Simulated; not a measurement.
# C3H5B: rigid scan of one bond length, by script

How does the energy of C3H5B change as one bond is stretched? Aim: a rigid scan of one bond length, for C3H5B, run from a script. SMILES: C#CBC.

All numbers are computed with the Python package of the program. Level of theory: B3LYP+D3(BJ)/6-31G*.

### 1 The structure

Bond lengths: C1–C2 1.168 Å, C2–B3 1.519 Å, B3–C4 1.516 Å, C1–H5 1.109 Å, B3–H6 1.217 Å, C4–H7 1.096 Å, C4–H8 1.138 Å, C4–H9 1.181 Å. Angles: C1–C2–B3 178.0°, C2–C1–H5 175.0°, C2–B3–C4 123.9°, C2–B3–H6 118.2°, C4–B3–H6 117.9°, B3–C4–H7 114.5°, B3–C4–H8 108.4°, B3–C4–H9 110.5°, H7–C4–H8 108.5°, H7–C4–H9 108.7°, H8–C4–H9 105.9°.

The script holds or builds the structure itself.

### 2 The code

File c3h5b.py:

```python
# -*- coding: utf-8 -*-
import logging
import sys

import dft
import numpy as np

logging.basicConfig(stream=sys.stdout, format="%(levelname)s %(message)s")
logger = logging.getLogger("calc")
logger.setLevel(logging.INFO)

BASIS_SET = "6-31G*"
XC = "B3LYP"
VDW = "d3bj"

GEOMETRY = """
C     0.26230    1.47630   -1.83980
C     0.35480    0.88830   -0.83530
B     0.50950    0.08990    0.44720
C    -0.42790   -1.02530    0.86650
H     0.08860    2.06720   -2.76250
H     1.46880    0.32540    1.15790
H     0.04750   -2.00910    0.95400
H    -1.26690   -1.09600    0.10140
H    -0.94820   -0.76280    1.89330
"""

system = dft.Crystal.molecule()
for line in GEOMETRY.strip().splitlines():
    symbol, *xyz = line.split()
    system = system.atom(symbol, [float(v) for v in xyz])

symbols = [site.symbol for site in system.cartesian_sites]
start = np.array([site.position_ang for site in system.cartesian_sites])
axis = (start[1] - start[2]) / np.linalg.norm(start[1] - start[2])
moving = [0, 1, 4]
lengths, energies = [1.336, 1.397, 1.458, 1.519, 1.579, 1.64, 1.701, 1.792], []
for length in lengths:
    xyz = start.copy()
    xyz[moving] += (length - np.linalg.norm(start[1] - start[2])) * axis
    point = dft.Crystal.molecule()
    for symbol, place in zip(symbols, xyz):
        point = point.atom(symbol, place.tolist())
    model = (
        point.calculation()
        .basis(gaussian=BASIS_SET)
        .functional(XC, dispersion=VDW)
    )
    report = model.run(threads=1).report
    energies.append(report["free_energy_ev"])
    logger.info(f"r = {length:6.3f} A  E = {energies[-1]:.5f} eV  <S^2> = {abs(report['mean_field']['state']['spin_squared']):.3f}")

fit = np.polynomial.Polynomial.fit(lengths, np.array(energies) - min(energies), 4).convert()
roots = [r.real for r in fit.deriv().roots() if abs(r.imag) < 1e-9 and fit.deriv(2)(r.real) > 0]
r_e = min(roots, key=lambda r: abs(r - lengths[int(np.argmin(energies))]))
logger.info(f"minimum of the fit at {r_e:.4f} A, force constant {fit.deriv(2)(r_e):.2f} eV/A^2")
```

### 3 Running it

Command:

```
python c3h5b.py
```

What it wrote:

```text
INFO r =  1.336 A  E = -3866.38132 eV  <S^2> = 0.000
INFO r =  1.397 A  E = -3866.76876 eV  <S^2> = 0.000
INFO r =  1.458 A  E = -3866.96443 eV  <S^2> = 0.000
INFO r =  1.519 A  E = -3867.01713 eV  <S^2> = 0.000
INFO r =  1.579 A  E = -3866.96553 eV  <S^2> = 0.000
INFO r =  1.640 A  E = -3866.83583 eV  <S^2> = 0.000
INFO r =  1.701 A  E = -3866.64975 eV  <S^2> = 0.000
INFO r =  1.792 A  E = -3866.30222 eV  <S^2> = 0.000
INFO minimum of the fit at 1.5154 A, force constant 29.06 eV/A^2
```

Wall time 7.1 s (1 thread of INTEL XEON PLATINUM 8581C at 2.10GHz (Emerald Rapids), shared host); peak memory 0.2 GiB.

Lines on the test bed's own set-up are left out of the output.

A comment line of the script is reworded here; the code is as run.

### 4 Run by run

One row for each of the 8 runs:

```csv
run,distance (Å),energy from run 4 (eV),SCF cycles,CPU time (s)
1,1.34,0.6358,16,0.82
2,1.40,0.2484,16,0.81
3,1.46,0.0527,16,0.73
4,1.52,0.0000,16,0.67
5,1.58,0.0516,16,0.88
6,1.64,0.1813,14,0.84
7,1.70,0.3674,16,0.91
8,1.79,0.7149,15,0.84
```

### 5 Outcome

```
                        quantity     value
bond length at the fit's minimum  1.5154 Å
                   runs compared         8
                 range of energy  0.715 eV
      lowest point, distance (Å)      1.52
```

In words: The curve has its lowest point inside the range, at 1.52. The ends stand 0.636 and 0.715 eV above it. Notes:
- The rest of the molecule is held rigid at a force-field or estimated start geometry, and the basis set is modest; single-reference methods fail as a bond breaks.
- b3lyp holds the VWN-RPA fit, as in Gaussian; the form of ORCA and Turbomole is b3lyp5.
- The orbitals are restricted, so S² is zero by construction.
